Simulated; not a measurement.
# InNi2SbO6: the cost of one run

Method: DFT PBE+U (U_eff = 6.2 eV on Ni 3d), scalar-relativistic, plane waves, PAW.

## (1) Starting point

Symmetry: R3, No. 146, trigonal system. Conventional cell: a = 5.286 Å, b = 5.286 Å, c = 14.240 Å, α = 90.00°, β = 90.00°, γ = 120.00°. In (site symmetry 3) is surrounded by 6 O at 2.13 to 2.29 Å. Around Ni (site symmetry 3) lie 6 O at 2.05 to 2.15 Å. Around Ni (site symmetry 3) lie 6 O at 2.08 to 2.16 Å. Sb (site symmetry 3) has 6 O at 2.00 to 2.06 Å as nearest neighbours. Around O (site symmetry 1) lie 1 Sb at 2.00 Å and 2 Ni at 2.08 to 2.15 Å and 1 In at 2.29 Å. O (site symmetry 1) is surrounded by 2 Ni at 2.05 to 2.16 Å and 1 Sb at 2.06 Å and 1 In at 2.13 Å.

Coordinates:

```cif
data_structure
_symmetry_space_group_name_H-M 'P 1'
_symmetry_Int_Tables_number 1
_cell_length_a 5.6432
_cell_length_b 5.6432
_cell_length_c 5.6432
_cell_angle_alpha 55.858
_cell_angle_beta 55.858
_cell_angle_gamma 55.858
_cell_volume 114.87
loop_
_atom_site_label
_atom_site_type_symbol
_atom_site_fract_x
_atom_site_fract_y
_atom_site_fract_z
_atom_site_occupancy
In1 In 0.20568 0.20568 0.20568 1
Ni1 Ni 0.99837 0.99837 0.99837 1
Ni2 Ni 0.49317 0.49317 0.49317 1
Sb1 Sb 0.69595 0.69595 0.69595 1
O1 O 0.78646 0.08386 0.41287 1
O2 O 0.08386 0.41287 0.78646 1
O3 O 0.41287 0.78646 0.08386 1
O4 O 0.30214 0.88285 0.61504 1
O5 O 0.88285 0.61504 0.30214 1
O6 O 0.61504 0.30214 0.88285 1
```

Starting moments: Ni 2.00 μB.

## (2) First run, at the start cell

input.yaml

```yaml
crystal:
  lattice:
    - [2.6431540372, 1.5260256949, 4.7466677741]
    - [-2.6431540372, 1.5260256949, 4.7466677741]
    - [0.0, -3.0520513898, 4.7466677741]
  atoms:
    - { symbol: In, position: [0.205683, 0.205683, 0.205683] }
    - { symbol: Ni, position: [0.998368, 0.998368, 0.998368], spin: 2.0 }
    - { symbol: Ni, position: [0.49317433, 0.49317433, 0.49317433], spin: 2.0 }
    - { symbol: Sb, position: [0.695951, 0.695951, 0.695951] }
    - { symbol: O, position: [0.786458, 0.083862, 0.412867] }
    - { symbol: O, position: [0.083862, 0.412867, 0.786458] }
    - { symbol: O, position: [0.412867, 0.786458, 0.083862] }
    - { symbol: O, position: [0.30214, 0.88285, 0.615045] }
    - { symbol: O, position: [0.88285, 0.615045, 0.30214] }
    - { symbol: O, position: [0.615045, 0.30214, 0.88285] }
basis:
  ecutwfc: 420
  ecutrho_ratio: 4
kpoints:
  mp_grid: { grid: [3, 3, 3] }
hamiltonian:
  xc: pbe
  hubbard: { sites: [{ species: Ni, l: d, u_eff: 6.2 }] }
scf:
  occupations: { method: gaussian, width: 0.05 }
output:
  forces: true
  stress: true
  eigenvalues: true
  populations: true
  hubbard: { sites: [{ species: Ni, l: d }] }
magnetization:
  spin_polarized: true
```

On the command line:

```sh
dft run input.yaml --threads 8 --pin off --max-ram 22528MiB --backend cpu --events-out ev --progress --plain --runs-dir out
```

**Question.** How long does this run take on 8 threads of Arm Neoverse V2, shared host, and how much memory does it need?

About 5.3 s, with a peak of 0.85 GiB.
